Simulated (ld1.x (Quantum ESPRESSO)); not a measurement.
**A PAW potential for iridium, from input to tests**

Do these settings give a usable potential? It is generated, then checked for transferability, scattering, ghosts and hardness.

Method: ld1.x (Quantum ESPRESSO) 7.5, LDA (PW92), scalar-relativistic.

### Step 1. Settings

The settings as typed:

| Item | Value |
| --- | --- |
| element | iridium (Ir, Z = 77) |
| type | PAW |
| frozen core | [Xe] |
| valence charge | 23 |
| reference configuration | 4f14 5d6 6s0 6p0 (charge +3) |
| partial waves | 6s (bound, empty): rcut 1.50, rcutus 1.80 bohr; 6s channel at -1.25 Ry: rcut 1.50, rcutus 1.80 bohr; 6p (bound, empty): rcut 2.35, rcutus 2.75 bohr; 6p channel at -1.1 Ry: rcut 2.35, rcutus 2.75 bohr; 5d (bound): rcut 1.15, rcutus 1.55 bohr; 5d channel at -2.2 Ry: rcut 1.15, rcutus 1.55 bohr; 4f (bound): rcut 0.55, rcutus 0.60 bohr; 4f channel at -5.25 Ry: rcut 0.55, rcutus 0.60 bohr |
| local potential | all-electron potential smoothed inside 0.85 bohr (lloc = -1) |
| core correction | not asked for |
| augmentation charge | PSQ, inside the norm-conserving radii |

The outer shells as boxes (Hund's rule for the drawing; the calculation is spin-unpolarised):

```
[Xe] core
4f [↑↓][↑↓][↑↓][↑↓][↑↓][↑↓][↑↓]
5d [↑↓][↑ ][↑ ][↑ ][↑ ]
6s [  ]
6p [  ][  ][  ]
```

An earlier all-electron run gives the scale for the radii.

All-electron outer shells of the reference configuration (LDA (PW92), scalar-relativistic, ld1.x):

| shell | level (eV) | outermost node (bohr) | outermost maximum (bohr) |
| --- | --- | --- | --- |
| 5s | -129.96 | 0.50 | 0.89 |
| 4f | -94.44 | – | 0.39 |
| 5p | -86.35 | 0.54 | 1.01 |
| 5d | -37.19 | 0.59 | 1.28 |
| 6s | -31.81 | 1.15 | 2.16 |
| 6p | -22.81 | 1.35 | 2.60 |

### Step 2. The generation run

Ir.in reads:

```
 &input
   title='Ir', zed=77., rel=1, dft='PW', iswitch=3,
   config='[Xe] 4f14 5d6 6s0 6p0',
   nld=4, rlderiv=3.00, eminld=-9.0, emaxld=5.0, deld=0.04
 /
 &inputp
   pseudotype=3, lpaw=.true., tm=.true., lloc=-1, rcloc=0.85,
   nlcc=.false.,
   which_augfun='PSQ', rmatch_augfun_nc=.true.,
   file_pseudopw='Ir.UPF', file_wfcaegen='ae.wfc', file_wfcncgen='nc.wfc', file_beta='beta', file_chi='chi', file_wfcusgen='us.wfc'
 /
8
6S  1  0   0.00   0.00  1.50  1.80  0.0
6S  1  0   0.00  -1.25  1.50  1.80  0.0
6P  2  1   0.00   0.00  2.35  2.75  0.0
6P  2  1   0.00  -1.10  2.35  2.75  0.0
5D  3  2   6.00   0.00  1.15  1.55  0.0
5D  3  2   0.00  -2.20  1.15  1.55  0.0
4F  4  3  14.00   0.00  0.55  0.60  0.0
4F  4  3   0.00  -5.25  0.55  0.60  0.0
 &test
   configts(1)='4f14 5d6 6s0 6p0'
 /
```

On the command line:

```bash
$ ld1.x < Ir.in > Ir.out
```

Output in Ir.out (without the banner and most projector matrices):

```text
     Program LD1 v.7.5
     --------------------------- All-electron run ----------------------------

     Ir
     scalar relativistic calculation

     atomic number is 77.00
     dft =PW   lsd =0 sic =0 latt =0  beta=0.20 tr2=1.0E-14
     Exchange-correlation= PW
                           (   1   4   0   0   0   0   0)
     mesh =1277 r(mesh) = 100.10249 a.u. xmin = -7.00 dx = 0.01250
     1 Ry =  13.60569312 eV, c = 137.03599908

     n l     nl                  e(Ry)          e(Ha)          e(eV)
     1 0     1S 1( 2.00)     -5593.8727     -2796.9364    -76108.5159
     2 0     2S 1( 2.00)      -980.5885      -490.2943    -13341.5864
     2 1     2P 1( 6.00)      -852.4550      -426.2275    -11598.2405
     3 0     3S 1( 2.00)      -231.1210      -115.5605     -3144.5612
     3 1     3P 1( 6.00)      -193.6632       -96.8316     -2634.9226
     4 0     4S 1( 2.00)       -51.1017       -25.5509      -695.2744
     4 1     4P 1( 6.00)       -38.8131       -19.4066      -528.0796
     3 2     3D 1(10.00)      -152.3822       -76.1911     -2073.2652
     5 0     5S 1( 2.00)        -9.5522        -4.7761      -129.9639
     5 1     5P 1( 6.00)        -6.3467        -3.1734       -86.3514
     4 2     4D 1(10.00)       -23.7250       -11.8625      -322.7948
     4 3     4F 1(14.00)        -6.9410        -3.4705       -94.4374
     5 2     5D 1( 6.00)        -2.7335        -1.3668       -37.1915
     6 0     6S 1( 0.00)        -2.3380        -1.1690       -31.8101
     6 1     6P 1( 0.00)        -1.6766        -0.8383       -22.8109

     final scf error:  8.1E-15 reached in  29 iterations

     Etot =  -35630.662972 Ry,  -17815.331486 Ha, -484779.866172 eV

     Ekin =   39613.570157 Ry,   19806.785078 Ha,  538970.079061 eV
     Encl =  -88269.508581 Ry,  -44134.754291 Ha,-1200967.845877 eV
     Eh   =   13695.357498 Ry,    6847.678749 Ha,  186334.831331 eV
     Exc  =    -670.082046 Ry,    -335.041023 Ha,   -9116.930688 eV

     normalization and overlap integrals

     s(1S/1S) =  1.000000  <r> =   0.0174  <r2> =    0.0004  r(max) =   0.0108
     s(2S/2S) =  1.000000  <r> =   0.0736  <r2> =    0.0064  r(max) =   0.0620
     s(2P/2P) =  1.000000  <r> =   0.0663  <r2> =    0.0054  r(max) =   0.0514
     s(3S/3S) =  1.000000  <r> =   0.1906  <r2> =    0.0415  r(max) =   0.1749
     s(3P/3P) =  1.000000  <r> =   0.1914  <r2> =    0.0425  r(max) =   0.1749
     s(4S/4S) =  1.000000  <r> =   0.4235  <r2> =    0.2025  r(max) =   0.3990
     s(4P/4P) =  1.000000  <r> =   0.4508  <r2> =    0.2311  r(max) =   0.4195
     s(3D/3D) =  1.000000  <r> =   0.1733  <r2> =    0.0352  r(max) =   0.1414
     s(5S/5S) =  1.000000  <r> =   0.9744  <r2> =    1.0651  r(max) =   0.8880
     s(5P/5P) =  1.000000  <r> =   1.1242  <r2> =    1.4278  r(max) =   1.0062
     s(4D/4D) =  1.000000  <r> =   0.4786  <r2> =    0.2650  r(max) =   0.4247
     s(4F/4F) =  1.000000  <r> =   0.5347  <r2> =    0.3501  r(max) =   0.3940
     s(5D/5D) =  1.000000  <r> =   1.5459  <r2> =    2.7632  r(max) =   1.2760
     s(6S/6S) =  1.000000  <r> =   2.3757  <r2> =    6.2904  r(max) =   2.1569
     s(6P/6P) =  1.000000  <r> =   2.8751  <r2> =    9.2290  r(max) =   2.6018

     ------------------------ End of All-electron run ------------------------

     --------------------- Generating PAW atomic setup --------------------

      Generating local potential from pseudized AE potential:
      Matching radius rcloc =   0.8500

      Local pseudo, rcloc= 0.845 Estimated cut-off energy=    34.06 Ry

      Computing core charge for PAW:

       r > 0.31 : true rho core
       r < 0.31 : rho core = a sin(br)/r    a= 164.83  b=   5.99

      Integrated core pseudo-charge :  30.96
      Wfc-us  6S rcutus= 1.788  Estimated cut-off energy=    36.91 Ry
      Wfc-us  6S rcutus= 1.788  Estimated cut-off energy=    13.28 Ry
      Wfc-us  6P rcutus= 2.735  Estimated cut-off energy=    10.16 Ry
      Wfc-us  6P rcutus= 2.735  Estimated cut-off energy=    11.16 Ry
      Wfc-us  5D rcutus= 1.539  Estimated cut-off energy=    48.06 Ry
      Wfc-us  5D rcutus= 1.539  Estimated cut-off energy=    49.38 Ry
      Wfc-us  4F rcutus= 0.595  Estimated cut-off energy=   441.89 Ry
      Wfc-us  4F rcutus= 0.595  Estimated cut-off energy=   449.11 Ry

     Required augmentation: PSQ   radius:    2.750000

     Q pseudized with Bessel functions
     Expected ecutrho=    1916.4847 due to l1=  3   l2=  3

     Estimated PAW energy =-1172.766164 Ryd

     The PAW screened D coefficients
    25.06187     5.01343     0.00000     0.00000     0.00000     0.00000
     0.00000     0.00000
     5.01343     1.41395     0.00000     0.00000     0.00000     0.00000
     0.00000     0.00000
     0.00000     0.00000     1.27549     1.06801     0.00000     0.00000
     0.00000     0.00000
     0.00000     0.00000     1.06801     0.89623     0.00000     0.00000
     0.00000     0.00000
     0.00000     0.00000     0.00000     0.00000     1.87909     1.30880
     0.00000     0.00000
     0.00000     0.00000     0.00000     0.00000     1.30880     0.91265
     0.00000     0.00000
     0.00000     0.00000     0.00000     0.00000     0.00000     0.00000
   -19.22228   -11.72434
     0.00000     0.00000     0.00000     0.00000     0.00000     0.00000
   -11.72434    -7.15036

     The PAW descreened D coefficients (US)
    -2.19182     4.21388     0.00000     0.00000     0.00000     0.00000
     0.00000     0.00000
     4.21388     6.62278     0.00000     0.00000     0.00000     0.00000
     0.00000     0.00000
     0.00000     0.00000     3.26465     2.30667     0.00000     0.00000
     0.00000     0.00000
     0.00000     0.00000     2.30667     1.58915     0.00000     0.00000
     0.00000     0.00000
     0.00000     0.00000     0.00000     0.00000     1.42434     0.96294
     0.00000     0.00000
     0.00000     0.00000     0.00000     0.00000     0.96294     0.65391
     0.00000     0.00000
     0.00000     0.00000     0.00000     0.00000     0.00000     0.00000
     1.35940     1.15672
     0.00000     0.00000     0.00000     0.00000     0.00000     0.00000
     1.15672     3.80826

     ------------------- End of pseudopotential generation -------------------

     [... the all-electron block is printed once more ...]


     Computing logarithmic derivative in   3.00406

       Warning: n=1, l=0 expected 0 nodes, found 1
       Setting wfc to zero for this iteration
       (This warning will only be printed once per wavefunction)

       Zero norm: self consistency problem; state:  3 (l=  0, j=0.0)
     Computing logarithmic derivative in   3.00406
     Computing the partial wave expansion
     R is outside the sphere for l=    0 j= 0.00
     R is outside the sphere for l=    0 j= 0.00
     R is outside the sphere for l=    1 j= 0.00
     R is outside the sphere for l=    1 j= 0.00
     R is outside the sphere for l=    2 j= 0.00
     R is outside the sphere for l=    2 j= 0.00
     R is outside the sphere for l=    3 j= 0.00
     R is outside the sphere for l=    3 j= 0.00

     ---------------------- Testing the pseudopotential ----------------------

     Ir
     scalar relativistic calculation

     atomic number is 77.00   valence charge is 23.00
     dft = SLA  PW   NOGX NOGC   lsd =0 sic =0 latt =0  beta=0.20 tr2=1.0E-14
     mesh =1277 r(mesh) = 100.10249 xmin = -7.00 dx = 0.01250

     n l     nl             e AE (Ry)        e PS (Ry)    De AE-PS (Ry)
     4 3     4F   1(14.00)       -6.94102       -6.94117        0.00015
     3 2     5D   1( 6.00)       -2.73352       -2.73354        0.00002
     1 0     6S   1( 0.00)       -2.33800       -2.33800        0.00000
     2 1     6P   1( 0.00)       -1.67657       -1.67658        0.00001

     eps = 3.3E-15  iter =  8

     Etot =  -35630.662972 Ry,  -17815.331486 Ha, -484779.866172 eV
     Etotps = -1172.766828 Ry,    -586.383414 Ha,  -15956.305570 eV

     Ekin =    1346.923620 Ry,     673.461810 Ha,   18325.829433 eV
     Encl =   -2333.407701 Ry,   -1166.703851 Ha,  -31747.629113 eV
     Ehrt =     483.798923 Ry,     241.899462 Ha,    6582.419686 eV
     Ecxc =    -670.081670 Ry,    -335.040835 Ha,   -9116.925576 eV

     ---------------------- End of pseudopotential test ----------------------
```

Run time: 4.5 s. Hardware: 1 thread of Neoverse-V2, shared host. This counts the later configuration tests of the new file too.

All-electron and pseudo partial waves u(r) = r·R(r), from the program's wave files:

```csv
r (bohr),5d AE,5d PS,6p AE,6p PS
0.138,0.2428,0.0067,-0.1511,0.0053
0.275,-0.2981,0.0498,0.1472,0.0210
0.413,-0.3915,0.1511,0.1801,0.0467
0.550,-0.0971,0.3062,-0.0501,0.0812
0.688,0.2670,0.4915,-0.2608,0.1237
0.825,0.5576,0.6677,-0.3533,0.1723
0.963,0.7495,0.8038,-0.3362,0.2260
1.100,0.8520,0.8807,-0.2451,0.2824
1.238,0.8888,0.9018,-0.1133,0.3406
1.375,0.8802,0.8832,0.0320,0.3981
1.513,0.8422,0.8422,0.1758,0.4542
1.650,0.7872,0.7872,0.3062,0.5067
1.788,0.7227,0.7227,0.4197,0.5550
1.925,0.6549,0.6549,0.5121,0.5973
2.062,0.5872,0.5872,0.5842,0.6330
2.200,0.5215,0.5215,0.6373,0.6616
2.338,0.4596,0.4596,0.6724,0.6822
2.475,0.4028,0.4028,0.6916,0.6943
2.613,0.3508,0.3508,0.6971,0.6974
2.750,0.3043,0.3043,0.6913,0.6913
2.888,0.2625,0.2625,0.6763,0.6763
3.025,0.2257,0.2257,0.6541,0.6541
3.162,0.1935,0.1935,0.6263,0.6263
3.300,0.1651,0.1651,0.5944,0.5944
3.438,0.1405,0.1405,0.5598,0.5598
3.575,0.1193,0.1193,0.5240,0.5240
```

[end of part 1 of 2]
